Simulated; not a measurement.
# Monolayer Mo2CCl2 (M2XT2-fcc type, a generated structure): relaxation and tunnelling images

The task: relax monolayer Mo2CCl2 (M2XT2-fcc type, a generated structure) and compute the vacuum tail of its states by energy, as an STM tip samples it.

Method: DFT PBE+D3(BJ), scalar-relativistic, plane waves, PAW.

## 1. The starting structure

It takes space group P-3m1 (No. 164, trigonal). Conventional cell: a = 3.047 Å, b = 3.047 Å, c = 22.830 Å, α = 90.00°, β = 90.00°, γ = 120.00°. Mo (site symmetry 3m) has 3 C at 2.15 Å and 3 Cl at 2.44 Å as nearest neighbours. C (site symmetry -3m) is surrounded by 6 Mo at 2.15 Å. Cl (site symmetry 3m) has 3 Mo at 2.44 Å as nearest neighbours.

As a file:

```
Mo C Cl
1.0
     3.04732    0.00000    0.00000
    -1.52366    2.63906    0.00000
     0.00000    0.00000   22.82959
Mo C Cl
2 1 2
Cartesian
  0.0000 1.7594 12.6436
  1.5237 0.8797 10.1860
  0.0000 0.0000 11.4148
  1.5237 0.8797 14.3296
  0.0000 1.7594 8.5000
```

Free-standing sheet.

## 2. Relaxing the sheet and its cell in the plane

File input.yaml:

```yaml
crystal:
  lattice:
    - [3.04732, 0.0, 0.0]
    - [-1.52366, 2.63905653, 0.0]
    - [0.0, 0.0, 22.8295910455]
  atoms:
    - { symbol: Mo, position: [0.33333333, 0.66666667, 0.553824526], spin: 1.0 }
    - { symbol: Mo, position: [0.66666667, 0.33333333, 0.446175474], spin: 1.0 }
    - { symbol: C, position: [0.0, 0.0, 0.5] }
    - { symbol: Cl, position: [0.66666667, 0.33333333, 0.627676204] }
    - { symbol: Cl, position: [0.33333333, 0.66666667, 0.372323796] }
basis:
  ecutwfc: 420.0
  fft_grid_basis: typed
kpoints:
  mp_grid: { grid: [12, 12, 1] }
hamiltonian:
  xc: pbe
  dispersion: d3bj
  pseudopotentials: { kind: paw }
scf:
  occupations: { method: gaussian, width: 0.05 }
output:
  forces: true
  eigenvalues: true
  populations: true
  stress: true
efield:
  axis: 3
  dipole_correction: true
  ramp_width: 0.04
magnetization:
  spin_polarized: true
relax:
  adjacent_minimum: "off"
  f_tol: 0.02
  max_steps: 60
  cell: { fix: [c, alpha, beta], stress_tol: 0.05 }
```

Command:

```console
$ dft run input.yaml --threads 1 --pin off --max-ram 2211MiB --backend cpu --events-out ev --progress --plain --runs-dir out
```

What it wrote:

```text
Warning: RAYON_NUM_THREADS=1 ignored (pool sized by the plan → 1); use --threads N
Engine: dft, aarch64-unknown-linux-gnu
Pseudopotentials: kind: paw
Pseudopotential: Mo, paw, valence charge 14, recommended cutoff 420 eV (normal), Mo.paw
Pseudopotential: C, paw, valence charge 4, recommended cutoff 420 eV (normal), C.paw
Pseudopotential: Cl, paw, valence charge 7, recommended cutoff 420 eV (normal), Cl.paw
Functional definition: PBE
  parameter kappa = 0.804
  parameter beta = 0.06672455060314922
  exchange = pbe_x(kappa = kappa, mu = beta*pi^2/3)
  correlation = pbe_c(beta = beta)
Crystal: 5 atoms, lattice volume = 183.597 Å³
Basis set: ecut = 420 eV, 3545 PW (Γ), exchange–correlation on 48×48×320 points (8 copies of the dense FFT grid, shifted against one another)
Bands: 29, of which v1, the nominal top of the filled ones, is band 23 counted from 1 (22 counted from 0)
Symmetry: 6 space group operations
k-points: 19 of 144 (time reversal used)
Non-local potential: Mo, projectors of the file, l = 0: 3, l = 1: 2, l = 2: 2, l = 3: 1
Non-local potential: C, projectors of the file, l = 0: 2, l = 1: 2, l = 2: 1
Non-local potential: Cl, projectors of the file, l = 0: 2, l = 1: 2, l = 2: 2
PAW form: soft (Blöchl's): semilocal exchange-correlation on the pseudo side does not see the compensation charge
PAW one-centre angular grid: Mo, 590 points (default); XC on 64 Gauss nodes
PAW one-centre angular grid: C, 110 points (default); XC on 64 Gauss nodes
PAW one-centre angular grid: Cl, 110 points (default); XC on 64 Gauss nodes
Initial density: superposition of atomic densities (neutral atoms: chi_scale 0, normalization atom)
Starting moments: Σ|m| = 2 μB on 2 of 5 sites
Initial wavefunctions: pseudopotential atomic-orbital guess
Functional: x = pbe(κ = 0.804, μ = 0.2195149727645171), c = pbe(β = 0.06672455060314922)
SCF iter   1: F=—  HF=-12329.508721 eV  |F-HF|=—  |Δ(HF+E_count)|=         —  Δρ=4.28e-2 (↑4.28e-2 ↓3.76e-2)  dr2=2.26e1  dr2_m=7.63e-2  M=1.160 μB ∫|m|=1.170 μB  β_m=0.71  ethr=3.10e-3  p=0.000 e·Å  D=1.99e-14 V/Å  ΔV_dip=-0.00 eV  dr2_dipole=3.94e-7  V_vac-E_F(+/−)=5.63/5.63 eV  ⟨swp⟩=11.2  Hψ=6963  notcnv=0
Mixer restart at iter 1: flushing history
efield: sawtooth ramp at fractional position 0.9800 (placed from the atoms, in the widest stretch of the axis that holds none; the zero of the levels goes with the place), width 0.0400; the density the first Hamiltonian is built on has a dipole p = 0.000 e·Å; the dipole correction subtracts the counter field D = 1.99e-14 V/Å, which shifts the + side's vacuum level by -0.00 eV against the − side's; the planar-averaged density in the ramp window peaks in size at 3.0e-6 e/Å³
preconditioner: auto → LDOS  [metal: Δε(μ)=0.039 eV  Ē_g=9.449 eV  σ=0.050 eV  W_gap=0.41  n_scr=14 (ndim 8)  ℏωp=15.0 eV  f_vac=0.602  D(μ)=2.49/eV (n_scr^D=10)]
spin=Collinear: LDOS preconditioning applied to the charge; magnetization (m = ρ↑ − ρ↓) channel mixes plain (no charge-response kernel on spin).
SCF iter   2: F=—  HF=-12325.846013 eV  |F-HF|=—  |Δ(HF+E_count)|=    3.66e0  Δρ=2.34e-2 (↑2.34e-2 ↓2.16e-2)  dr2=7.38e0  dr2_m=1.37e-2  M=1.031 μB ∫|m|=1.044 μB  β_m=0.82  ethr=3.10e-3  p=0.000 e·Å  D=3.33e-5 V/Å  ΔV_dip=-0.00 eV  dr2_dipole=1.36e-7  V_vac-E_F(+/−)=5.01/5.01 eV  ⟨swp⟩=3.6  Hψ=2616  notcnv=0  defer=50  κ⁻¹=1.0e0(r=1)
SCF iter   3: F=—  HF=-12324.289345 eV  |F-HF|=—  |Δ(HF+E_count)|=    1.56e0  Δρ=6.32e-3 (↑6.29e-3 ↓6.32e-3)  dr2=1.67e-1  dr2_m=4.80e-4  M=0.808 μB ∫|m|=0.828 μB  β_m=1.00  ethr=3.10e-3  p=0.000 e·Å  D=4.30e-5 V/Å  ΔV_dip=-0.00 eV  dr2_dipole=2.13e-7  V_vac-E_F(+/−)=4.17/4.17 eV  ⟨swp⟩=3.2  Hψ=2449  notcnv=0  defer=50  κ⁻¹=2.7e-3(r=2)
SCF iter   4: F=—  HF=-12324.409486 eV  |F-HF|=—  |Δ(HF+E_count)|=         —  Δρ=5.53e-3 (↑5.53e-3 ↓5.23e-3)  dr2=6.12e-2  dr2_m=3.99e-2  M=0.199 μB ∫|m|=0.226 μB  β_m=0.40  ethr=3.63e-4  p=0.000 e·Å  D=1.74e-5 V/Å  ΔV_dip=-0.00 eV  dr2_dipole=3.64e-8  V_vac-E_F(+/−)=4.09/4.09 eV  ⟨swp⟩=3.2  Hψ=2335  notcnv=0  defer=45  κ⁻¹=2.7e-3(r=2)
SCF iter   5: F=—  HF=-12324.392120 eV  |F-HF|=—  |Δ(HF+E_count)|=   1.74e-2  Δρ=3.98e-3 (↑3.50e-3 ↓3.98e-3)  dr2=2.00e-2  dr2_m=2.00e-2  M=0.133 μB ∫|m|=0.155 μB  β_m=0.30  ethr=1.33e-4  p=0.000 e·Å  D=1.42e-5 V/Å  ΔV_dip=-0.00 eV  dr2_dipole=2.27e-8  V_vac-E_F(+/−)=4.00/4.00 eV  ⟨swp⟩=2.1  Hψ=1481  notcnv=0  defer=45  κ⁻¹=5.4e-4(r=3)
SCF iter   6: F=—  HF=-12324.373617 eV  |F-HF|=—  |Δ(HF+E_count)|=   1.85e-2  Δρ=1.05e-3 (↑6.69e-4 ↓1.05e-3)  dr2=1.17e-3  dr2_m=1.03e-3  M=-0.085 μB ∫|m|=0.085 μB  β_m=1.00  ethr=4.35e-5  p=0.000 e·Å  D=7.04e-6 V/Å  ΔV_dip=-0.00 eV  dr2_dipole=7.22e-9  V_vac-E_F(+/−)=3.89/3.89 eV  ⟨swp⟩=2.6  Hψ=2023  notcnv=0  defer=45  κ⁻¹=1.8e-5(r=4)
SCF iter   7: F=—  HF=-12324.372351 eV  |F-HF|=—  |Δ(HF+E_count)|=   1.27e-3  Δρ=5.84e-4 (↑4.08e-4 ↓5.84e-4)  dr2=3.27e-4  dr2_m=3.12e-4  M=-0.135 μB ∫|m|=0.135 μB  β_m=1.00  ethr=2.54e-6  p=0.000 e·Å  D=5.94e-6 V/Å  ΔV_dip=-0.00 eV  dr2_dipole=5.16e-9  V_vac-E_F(+/−)=3.89/3.89 eV  ⟨swp⟩=2.6  Hψ=2126  notcnv=0  defer=45  κ⁻¹=1.4e-5(r=5)
SCF iter   8: F=—  HF=-12324.370633 eV  |F-HF|=—  |Δ(HF+E_count)|=   1.72e-3  Δρ=1.58e-4 (↑1.56e-4 ↓1.58e-4)  dr2=1.07e-4  dr2_m=2.21e-6  M=-0.154 μB ∫|m|=0.155 μB  β_m=1.00  ethr=7.11e-7  p=0.000 e·Å  D=4.62e-6 V/Å  ΔV_dip=-0.00 eV  dr2_dipole=3.06e-9  V_vac-E_F(+/−)=3.89/3.89 eV  ⟨swp⟩=2.1  Hψ=1992  notcnv=0  defer=46  κ⁻¹=2.1e-6(r=6)
SCF iter   9: F=—  HF=-12324.370242 eV  |F-HF|=—  |Δ(HF+E_count)|=   3.91e-4  Δρ=2.54e-4 (↑2.54e-4 ↓2.45e-4)  dr2=3.90e-5  dr2_m=1.01e-4  M=-0.127 μB ∫|m|=0.128 μB  β_m=1.00  ethr=2.32e-7  p=0.000 e·Å  D=3.35e-6 V/Å  ΔV_dip=-0.00 eV  dr2_dipole=1.56e-9  V_vac-E_F(+/−)=3.89/3.89 eV  ⟨swp⟩=3.2  Hψ=2283  notcnv=0  defer=46  κ⁻¹=2.2e-7(r=7)
SCF iter  10: F=—  HF=-12324.370419 eV  |F-HF|=—  |Δ(HF+E_count)|=   1.77e-4  Δρ=3.17e-4 (↑3.17e-4 ↓3.14e-4)  dr2=2.33e-5  dr2_m=1.66e-4  M=-0.094 μB ∫|m|=0.095 μB  β_m=1.00  ethr=8.48e-8  p=0.000 e·Å  D=2.34e-6 V/Å  ΔV_dip=-0.00 eV  dr2_dipole=8.31e-10  V_vac-E_F(+/−)=3.89/3.89 eV  ⟨swp⟩=2.5  Hψ=1964  notcnv=0  defer=46  κ⁻¹=3.9e-8(r=8)
SCF iter  11: F=—  HF=-12324.370711 eV  |F-HF|=—  |Δ(HF+E_count)|=   2.92e-4  Δρ=2.56e-4 (↑2.46e-4 ↓2.56e-4)  dr2=2.43e-5  dr2_m=1.04e-4  M=-0.024 μB ∫|m|=0.025 μB  β_m=1.00  ethr=5.07e-8  p=0.000 e·Å  D=1.15e-6 V/Å  ΔV_dip=-0.00 eV  dr2_dipole=2.75e-10  V_vac-E_F(+/−)=3.89/3.89 eV  ⟨swp⟩=3.4  Hψ=2418  notcnv=0  defer=46  κ⁻¹=4.4e-8(r=8)
SCF iter  12: F=—  HF=-12324.370058 eV  |F-HF|=—  |Δ(HF+E_count)|=   6.54e-4  Δρ=3.19e-4 (↑3.19e-4 ↓3.02e-4)  dr2=6.51e-5  dr2_m=1.44e-4  M=0.155 μB ∫|m|=0.157 μB  β_m=1.00  ethr=5.07e-8  p=-0.000 e·Å  D=-1.72e-6 V/Å  ΔV_dip=0.00 eV  dr2_dipole=3.39e-10  V_vac-E_F(+/−)=3.89/3.89 eV  ⟨swp⟩=4.5  Hψ=3407  notcnv=0  defer=46  κ⁻¹=4.5e-6(r=8)
SCF iter  13: F=—  HF=-12324.370571 eV  |F-HF|=—  |Δ(HF+E_count)|=   5.13e-4  Δρ=3.79e-5 (↑3.79e-5 ↓2.68e-5)  dr2=2.40e-6  dr2_m=4.56e-7  M=0.073 μB ∫|m|=0.073 μB  β_m=1.00  ethr=5.07e-8  p=-0.000 e·Å  D=-2.47e-7 V/Å  ΔV_dip=0.00 eV  dr2_dipole=7.55e-13  V_vac-E_F(+/−)=3.89/3.89 eV  ⟨swp⟩=3.0  Hψ=2528  notcnv=0  defer=46  κ⁻¹=1.2e-5(r=8)
SCF iter  14: F=—  HF=-12324.370520 eV  |F-HF|=—  |Δ(HF+E_count)|=   5.12e-5  Δρ=1.11e-4 (↑1.11e-4 ↓1.09e-4)  dr2=3.52e-7  dr2_m=2.03e-5  M=0.065 μB ∫|m|=0.066 μB  β_m=1.00  ethr=5.21e-9  p=-0.000 e·Å  D=-2.67e-7 V/Å  ΔV_dip=0.00 eV  dr2_dipole=3.54e-12  V_vac-E_F(+/−)=3.89/3.89 eV  ⟨swp⟩=2.7  Hψ=2041  notcnv=0  defer=45  κ⁻¹=6.9e-5(r=8)
SCF iter  15: F=—  HF=-12324.370583 eV  |F-HF|=—  |Δ(HF+E_count)|=   6.30e-5  Δρ=2.32e-5 (↑2.32e-5 ↓2.23e-5)  dr2=7.62e-8  dr2_m=8.33e-7  M=0.041 μB ∫|m|=0.042 μB  β_m=1.00  ethr=7.66e-10  p=-0.000 e·Å  D=-7.45e-8 V/Å  ΔV_dip=0.00 eV  dr2_dipole=4.41e-14  V_vac-E_F(+/−)=3.89/3.89 eV  ⟨swp⟩=4.2  Hψ=3305  notcnv=0  defer=45  κ⁻¹=6.4e-5(r=8)
SCF iter  16: F=—  HF=-12324.370592 eV  |F-HF|=—  |Δ(HF+E_count)|=   9.03e-6  Δρ=2.63e-5 (↑2.50e-5 ↓2.63e-5)  dr2=5.98e-8  dr2_m=1.08e-6  M=0.024 μB ∫|m|=0.024 μB  β_m=1.00  ethr=1.66e-10  p=0.000 e·Å  D=8.68e-8 V/Å  ΔV_dip=-0.00 eV  dr2_dipole=2.34e-12  V_vac-E_F(+/−)=3.89/3.89 eV  ⟨swp⟩=4.1  Hψ=3223  notcnv=0  defer=45  κ⁻¹=1.3e-5(r=8)
SCF iter  17: F=—  HF=-12324.370596 eV  |F-HF|=—  |Δ(HF+E_count)|=   3.87e-6  Δρ=1.82e-5 (↑1.69e-5 ↓1.82e-5)  dr2=5.70e-8  dr2_m=4.97e-7  M=0.019 μB ∫|m|=0.019 μB  β_m=1.00  ethr=1.30e-10  p=0.000 e·Å  D=1.13e-7 V/Å  ΔV_dip=-0.00 eV  dr2_dipole=3.09e-12  V_vac-E_F(+/−)=3.89/3.89 eV  ⟨swp⟩=3.1  Hψ=2485  notcnv=0  defer=45  κ⁻¹=9.9e-7(r=8)
SCF iter  18: F=—  HF=-12324.370601 eV  |F-HF|=—  |Δ(HF+E_count)|=   4.82e-6  Δρ=9.35e-6 (↑9.09e-6 ↓9.35e-6)  dr2=7.73e-9  dr2_m=1.40e-7  M=-0.005 μB ∫|m|=0.005 μB  β_m=1.00  ethr=1.24e-10  p=0.000 e·Å  D=1.45e-7 V/Å  ΔV_dip=-0.00 eV  dr2_dipole=3.62e-12  V_vac-E_F(+/−)=3.89/3.89 eV  ⟨swp⟩=4.5  Hψ=3412  notcnv=0  defer=45  κ⁻¹=6.9e-8(r=8)
SCF iter  19: F=—  HF=-12324.370601 eV  |F-HF|=—  |Δ(HF+E_count)|=   4.95e-7  Δρ=2.36e-6 (↑2.36e-6 ↓2.31e-6)  dr2=8.11e-10  dr2_m=8.87e-9  M=0.000 μB ∫|m|=0.000 μB  β_m=1.00  ethr=1.68e-11  p=0.000 e·Å  D=9.91e-8 V/Å  ΔV_dip=-0.00 eV  dr2_dipole=1.55e-12  V_vac-E_F(+/−)=3.89/3.89 eV  ⟨swp⟩=4.1  Hψ=3348  notcnv=0  defer=44  κ⁻¹=3.6e-8(r=8)
SCF iter  20: F=—  HF=-12324.370601 eV  |F-HF|=—  |Δ(HF+E_count)|=   8.54e-9  Δρ=5.54e-7 (↑5.54e-7 ↓4.38e-7)  dr2=2.69e-10  dr2_m=3.01e-10  M=0.001 μB ∫|m|=0.001 μB  β_m=1.00  ethr=1.76e-12  p=0.000 e·Å  D=6.52e-8 V/Å  ΔV_dip=-0.00 eV  dr2_dipole=6.88e-13  V_vac-E_F(+/−)=3.89/3.89 eV  ⟨swp⟩=3.0  Hψ=2298  notcnv=0  defer=44  κ⁻¹=1.1e-7(r=8)
SCF iter  21: F=—  HF=-12324.370601 eV  |F-HF|=—  |Δ(HF+E_count)|=   4.32e-9  Δρ=3.87e-7 (↑3.87e-7 ↓3.12e-7)  dr2=8.08e-11  dr2_m=1.73e-10  M=0.000 μB ∫|m|=0.000 μB  β_m=1.00  ethr=1.00e-12  p=0.000 e·Å  D=4.97e-8 V/Å  ΔV_dip=-0.00 eV  dr2_dipole=2.42e-13  V_vac-E_F(+/−)=3.89/3.89 eV  ⟨swp⟩=8.1  Hψ=5191  notcnv=0  κ⁻¹=4.8e-7(r=8)
SCF iter  22: F=-12324.370601 eV  HF=-12324.370601 eV  |F-HF|=2.47e-10  |Δ(HF+E_count)|=   2.53e-9  Δρ=1.66e-7 (↑1.56e-7 ↓1.66e-7)  dr2=9.67e-12  dr2_m=3.99e-11  M=-0.000 μB ∫|m|=0.000 μB  ethr=1.00e-12  p=0.000 e·Å  D=3.39e-8 V/Å  ΔV_dip=-0.00 eV  dr2_dipole=1.21e-13  V_vac-E_F(+/−)=3.89/3.89 eV  ⟨swp⟩=3.6  Hψ=3073  notcnv=0
WARN: the starting moments were not kept: the SCF closed with an absolute magnetisation of 8.3e-5 μB, where they sum to 2 μB in size (2 sites). That is at most 0.1 of that sum. Measured as dr2_m measures the in/out step, that magnetisation stands 9.6e-10 eV from none, at or under the dr2_threshold of 1.0e-7 eV: it is no larger than a step whose dr2_m would equal this threshold. The system may hold no moment; this SCF shows only that its start led to no more than that. To try another start: raise the starting moments (crystal.atoms[].spin, magnetization.per_species, magnetization.initial_magnetization, or on a non-collinear deck that types none of these the spinor_matrix: blocks that start its atoms; where the total moment is fixed, keep their sum and leave initial_magnetization as it is; typed ones take the place of any that the run laid by itself, positive ones on a crystal's lanthanoids without a Hubbard term where scf.initial_density.shell_occupations: [] is typed) or, if the notice of its spin-set hold's release reads "site moments contracting" or "site moments show no strong build", lengthen the hold (scf.mixing.spin_hold: { on: { confirm: 4 } }). Each may lead to a state that holds a moment. A second SCF, from the converged charge density, with the starting moments and any scf.initial_density.shell_occupations laid on it anew, would have followed, and was not run: the deck does not ask for one (magnetization.retry_lost_moments is false, the default). To let it run, set magnetization.retry_lost_moments: true and run the deck again, where that key's refused combinations let it; where memory then withholds it, that run's warning says so.
SCF 1 converged in 22 iterations: F = -12324.370601 eV  dr2 = 9.67e-12
relax step   1: F+E_penalty+E_count = -12324.37060104 eV  Δ(F+E_penalty+E_count) = +0.000e0 eV  max|allowed force component| = 1.750e0 eV/Å  Δτ_max = 0.0000 Å  P = +4.171 GPa  Ω = 183.597 Å³  fix = [c, alpha, beta]  reactions: c +5.597 GPa  (22 SCF iters, dr2 threshold 1.00e-7 eV, accepted)
[... from here on, the SCF cycles and remarks between the steps are left out, and one step in 2 is shown ...]
relax step   2: F+E_penalty+E_count = -12324.69738687 eV  Δ(F+E_penalty+E_count) = -3.268e-1 eV  max|allowed force component| = 1.195e0 eV/Å  Δτ_max = 0.1181 Å  P = +0.122 GPa  Ω = 187.680 Å³  energy of the carried Pulay correction = -9.313e-4 eV  fix = [c, alpha, beta]  reactions: c +0.329 GPa  (12 SCF iters, dr2 threshold 5.00e-7 eV, accepted)
relax step   4: F+E_penalty+E_count = -12325.45375568 eV  Δ(F+E_penalty+E_count) = -5.775e-1 eV  max|allowed force component| = 7.125e-1 eV/Å  Δτ_max = 0.1633 Å  P = -1.023 GPa  Ω = 209.149 Å³  energy of the carried Pulay correction = -5.510e-3 eV  fix = [c, alpha, beta]  reactions: c -2.873 GPa  (21 SCF iters, dr2 threshold 5.00e-7 eV, accepted)
relax step   6: F+E_penalty+E_count = -12325.58907031 eV  Δ(F+E_penalty+E_count) = -7.066e-2 eV  max|allowed force component| = 2.439e-1 eV/Å  Δτ_max = 0.0817 Å  P = -0.212 GPa  Ω = 215.295 Å³  energy of the carried Pulay correction = -6.731e-3 eV  fix = [c, alpha, beta]  reactions: c -1.304 GPa  (13 SCF iters, dr2 threshold 5.00e-7 eV, accepted)
relax step   8: F+E_penalty+E_count = -12325.61640140 eV  Δ(F+E_penalty+E_count) = -1.292e-2 eV  max|allowed force component| = 1.943e-1 eV/Å  Δτ_max = 0.0395 Å  P = -0.114 GPa  Ω = 220.597 Å³  energy of the carried Pulay correction = -7.755e-3 eV  fix = [c, alpha, beta]  reactions: c +0.129 GPa  (11 SCF iters, dr2 threshold 5.00e-7 eV, accepted)
relax step  10: F+E_penalty+E_count = -12325.61834474 eV  Δ(F+E_penalty+E_count) = -4.511e-5 eV  max|allowed force component| = 2.223e-3 eV/Å  Δτ_max = 0.0009 Å  P = -0.015 GPa  Ω = 219.612 Å³  energy of the carried Pulay correction = -7.566e-3 eV  fix = [c, alpha, beta]  reactions: c -0.042 GPa  (9 SCF iters, dr2 threshold 8.70e-8 eV, accepted)
relax step  12: F+E_penalty+E_count = -12325.63816420 eV  Δ(F+E_penalty+E_count) = -1.158e-4 eV  max|allowed force component| = 2.061e-3 eV/Å  Δτ_max = 0.0021 Å  P = +0.007 GPa  Ω = 220.060 Å³  energy of the carried Pulay correction = -8.634e-5 eV  fix = [c, alpha, beta]  reactions: c -0.000 GPa  (10 SCF iters, dr2 threshold 4.58e-8 eV, accepted)
relax step  13: F+E_penalty+E_count = -12325.63824909 eV  Δ(F+E_penalty+E_count) = -8.489e-5 eV  max|allowed force component| = 2.047e-3 eV/Å  Δτ_max = 0.0000 Å  P = +0.007 GPa  Ω = 220.060 Å³  fix = [c, alpha, beta]  reactions: c -0.001 GPa  stress off target by 1.06e-2 GPa on what of the cell is left free  SCF on the basis re-selected at this cell (its energy is not comparable with the rows above)  (8 SCF iters)
[... 1 line left out ...]
SCF converged after 8 iterations
Stability not checked: this state was not tested for a lower state beside it, because the mixer in use, unlike msr1, does not test its closes by its own steps (another_mixer; see scf.mixing.algorithm and scf.lower_state_search)
an eigenvalue changed by more than its tolerance at an iteration that met the thresholds in force, so the SCF went on 1 time: the last check found none over its tolerance
Magnetization: 0.0000 μB (23.0000 up, 23.0000 down)
Absolute magnetization: 0.0000 μB (∫|ρ↑−ρ↓|, with the PAW one-centre terms)
Spin contamination: 0.0000 ħ² per cell (⟨S²⟩ above its minimum at these occupations)
Per-site moments (μB) at R_I (Å): [(-1.7934828146951843e-6, 0.8822141472869668), (1.7840705219886426e-6, 0.8822142280311907), (1.8813503630346308e-8, 0.8822141472869668), (-1.4500433915090393e-7, 1.0777541445519), (1.4733236416664689e-7, 1.0777540639662504)]
Free energy (F): -12325.638249 eV
Harris-Foulkes:  -12325.638249 eV  (|F-HF|=2.58e-10)
Internal energy: -12325.637381 eV  (E = F + TS)
E sigma→0 (E₀):  -12325.637815 eV
Entropy (-TS):   -0.000868 eV (-0.174 meV/atom)
Fermi energy:    1.846176 eV
Dipole field:    D = -0.000000 V/Å  (p = -0.000001 e·Å, saw-weighted, corrected)
Work function:   Φ+ = 4.3862 eV   Φ− = 4.3862 eV
Levels:          The Fermi level and band energies are counted from a zero that moves with the ramp; work functions are not
--- Per-component energies (eV) ---
  E_band       = -794.203830
  E_kinetic    = 1297.453692
  E_local      = -43884.846991  (includes V_loc(G=0)·N_el)
  E_nonlocal   = 370.952287
  E_hartree    = 21236.522387
  E_xc         = -629.982541
  E_vxc        = -762.701290  (∫ρ·V_xc dr)
  E_paw        = -7820.317995  (= ΣΔE_a)
  E_vpaw       = -288.107343  (= ΣTr[D̂ρ^β])
  E_aug_tail   = 0.000271  (compensation charges beyond the density's cutoff)
  E_efield     = 0.000000  (sawtooth field / dipole correction)
  E_vefield    = -0.000000  (∫n·V_field dr)
  E_ewald      = 17106.140387
  E_disp       = -1.558878  (pairwise vdW)
  E_smearing   = -0.000868  (= −TS)
  E_closure    = -0.000000  (closes the sum)
  Σ components = -12325.638249   (vs F -12325.638249, Δ=0.00e0)
--- Forces (eV/Å), atoms counted from 1 ---
  atom   1  Mo     0.00000000     0.00000000     0.00204709
  atom   2  Mo    -0.00000000    -0.00000000    -0.00204507
  atom   3  C     -0.00000000    -0.00000000    -0.00000017
  atom   4  Cl    -0.00000000    -0.00000000     0.00040826
  atom   5  Cl     0.00000000     0.00000000    -0.00040940
  max |Σ_I F_I| component: 7.00e-7 eV/Å
--- Stress (GPa, compression-positive) ---
        0.010619      -0.000000       0.000000
       -0.000000       0.010619       0.000000
        0.000000       0.000000      -0.000611
  P = ⅓ Tr σ = 0.0069 GPa (0.069 kbar)
--- Band table (eV; the first three rows and the last of 38) ---
[... 4 lines left out ...]
--- Relaxed structure (11 steps of the walk, 11 accepted, 2 SCFs on fresh bases) ---
  F+E_penalty+E_count = -12325.63824909 eV   max|allowed force component| = 2.047e-3 eV/Å   (the final SCF, on the basis selected at the relaxed cell)
  cell:  # Å, volume = 220.0598 Å³
    - [3.33622958416493, 2.202904335278248e-33, 4.671629234969766e-80]
    - [-1.668114792082465, 2.8892595727440233, 5.457126499784447e-80]
    - [3.4998419929801833e-79, 6.741411432830539e-79, 22.8295910455]
  atoms:
    - { symbol: Mo, position: [0.33333333333333337, 0.6666666666666667, 0.5407130332976404] }
    - { symbol: Mo, position: [0.6666666666666665, 0.33333333333333337, 0.4592869576904204] }
    - { symbol: C, position: [2.9713190166523646e-24, -4.7824022103648754e-30, 0.5000000053585929] }
    - { symbol: Cl, position: [0.6666666666666665, 0.33333333333333337, 0.6180377381674489] }
    - { symbol: Cl, position: [0.33333333333333337, 0.6666666666666667, 0.3819622654858976] }
--- Löwdin populations: 5 sites ---
  site symbol       q [e]    m [muB]
     0     Mo     13.3885    -0.0000
     1     Mo     13.3885     0.0000
     2      C      4.5965     0.0000
     3     Cl      7.2202    -0.0000
     4     Cl      7.2202     0.0000
  spilling = 0.004046 (of n_electrons = 46.000000)
```

It took 18 min on 1 thread of Arm Neoverse N1, shared host; peak memory 0.74 GiB.

Step by step:

| step | E - E(step 1) (eV/cell) | largest force component (eV/Å) |
| --- | --- | --- |
| 1 | 0.0000 | 1.7504 |
| 2 | -0.3268 | 1.1948 |
| 3 | -0.5057 | 1.8983 |
| 4 | -1.0832 | 0.7125 |
| 5 | -1.1478 | 1.8095 |
| 6 | -1.2185 | 0.2439 |
| 7 | -1.2329 | 0.5566 |
| 8 | -1.2458 | 0.1943 |
| 9 | -1.2477 | 0.0373 |
| 10 | -1.2477 | 0.0022 |
| 11 | -1.2674 | 0.0045 |
| 12 | -1.2676 | 0.0021 |
| 13 | -1.2676 | 0.0020 |

Step 1 is the start. Steps 11, 13 each repeat the geometry before them on a plane-wave basis chosen anew, so the energy can jump there without any move.

|  | before | after | change |
| --- | --- | --- | --- |
| a (Å) | 3.047 | 3.336 | +9.5 % |
| b (Å) | 3.047 | 3.336 | +9.5 % |
| γ (°) | 120.00 | 120.00 | -0.0 % |
| thickness between outer atoms (Å) | 5.830 | 5.390 | -7.5 % |

The cell repeats along c, and a dipole correction in the vacuum removes the field between the copies.

Read from this run: work function 4.39 eV.

## 3. The cell for the images

Clean surface before relaxation. Its planes from the bottom up:

```tsv
plane	atoms per cell	height over the lowest (Å)
1	Cl	0.00
2	Mo	1.77
3	C	2.69
4	Mo	3.62
5	Cl	5.39
```

(Part 1 of 2 ends here.)
